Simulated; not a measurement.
# TiOs3: a trial structure relaxed

Where does TiOs3 go from the start given, TiAl3 (D0_22) type (I4/mmm, No. 139)?

Computed with an electronic-structure code (DFT PBE, scalar-relativistic, plane waves, PAW, unless a step's input says otherwise).

### Step 1. The starting structure

It takes space group I4/mmm (No. 139, tetragonal). The conventional cell has a = 3.751 Å, b = 3.751 Å, c = 8.379 Å, α = 90.00°, β = 90.00°, γ = 90.00°. Ti (site symmetry 4/mmm) has 12 Os at 2.65 to 2.81 Å as nearest neighbours. Os (site symmetry 4/mmm) is surrounded by 4 Ti at 2.65 Å and 8 Os at 2.81 Å. Os (site symmetry -4m2) has 8 Os at 2.65 to 2.81 Å and 4 Ti at 2.81 Å as nearest neighbours.

Structure file:

```cif
data_structure
_symmetry_space_group_name_H-M 'I4/mmm'
_symmetry_Int_Tables_number 139
_cell_length_a 3.7510
_cell_length_b 3.7510
_cell_length_c 8.3788
_cell_angle_alpha 90.000
_cell_angle_beta 90.000
_cell_angle_gamma 90.000
_cell_volume 117.89
loop_
_atom_site_label
_atom_site_type_symbol
_atom_site_symmetry_multiplicity
_atom_site_Wyckoff_symbol
_atom_site_fract_x
_atom_site_fract_y
_atom_site_fract_z
_atom_site_occupancy
Ti1 Ti 2 a 0.00000 0.00000 0.00000 1
Os1 Os 2 b 0.50000 0.50000 0.00000 1
Os2 Os 4 d 0.50000 0.00000 0.25000 1
```

### Step 2. Quick check of gap, pressure and forces

Contents of input.yaml:

```yaml
crystal:
  lattice:
    - [-1.8754969336, 1.8754969336, 4.1894217218]
    - [1.8754969336, -1.8754969336, 4.1894217218]
    - [1.8754969336, 1.8754969336, -4.1894217218]
  atoms:
    - { symbol: Ti, position: [0.0, 0.0, 0.0] }
    - { symbol: Os, position: [0.5, 0.5, 0.0] }
    - { symbol: Os, position: [0.25, 0.75, 0.5] }
    - { symbol: Os, position: [0.75, 0.25, 0.5] }
basis:
  ecutwfc: 420
kpoints:
  mp_grid: { grid: [6, 6, 6] }
hamiltonian:
  xc: pbe
scf:
  occupations: { method: gaussian, width: 0.1 }
  lower_state_search: "off"
output:
  forces: true
  stress: true
  eigenvalues: true
```

The run is started by

```bash
> dft run input.yaml --threads 1 --pin off --max-ram 2560MiB --backend cpu --events-out ev --progress --plain --runs-dir out
```

The program printed, shortened:

```text
[...]
SCF converged after 6 iterations
Free energy (F): -36653.472560 eV
[...]
E sigma→0 (E₀):  -36653.462254 eV
Entropy (-TS):   -0.020612 eV (-5.153 meV/atom)
Fermi energy:    22.007430 eV
[...]
--- Forces (eV/Å), atoms counted from 1 ---
  atom   1  Ti    -0.00000000     0.00000000     0.00000000
  atom   2  Os     0.00000000     0.00000000     0.00000000
  atom   3  Os     0.00000000     0.00000000     0.00000000
  atom   4  Os     0.00000000     0.00000000     0.00000000
[...]
--- Stress (GPa, compression-positive) ---
        7.155010       0.000000       0.000000
        0.000000       7.155010      -0.000000
        0.000000      -0.000000     -14.585409
  P = ⅓ Tr σ = -0.0918 GPa (-0.918 kbar)
--- Band table (eV; the first three rows and the last of 30) ---
[...]
```

Wall time 1.6 s (1 thread of Intel Xeon 6975P-C (Granite Rapids), shared host); peak memory 0.43 GiB.

Read-out: pressure -0.1 GPa, largest force 0.00 eV/Å, gap on this mesh none (metal). The gap decides the next run's mesh: 18×18×18 points.

[end of part 1 of 3]
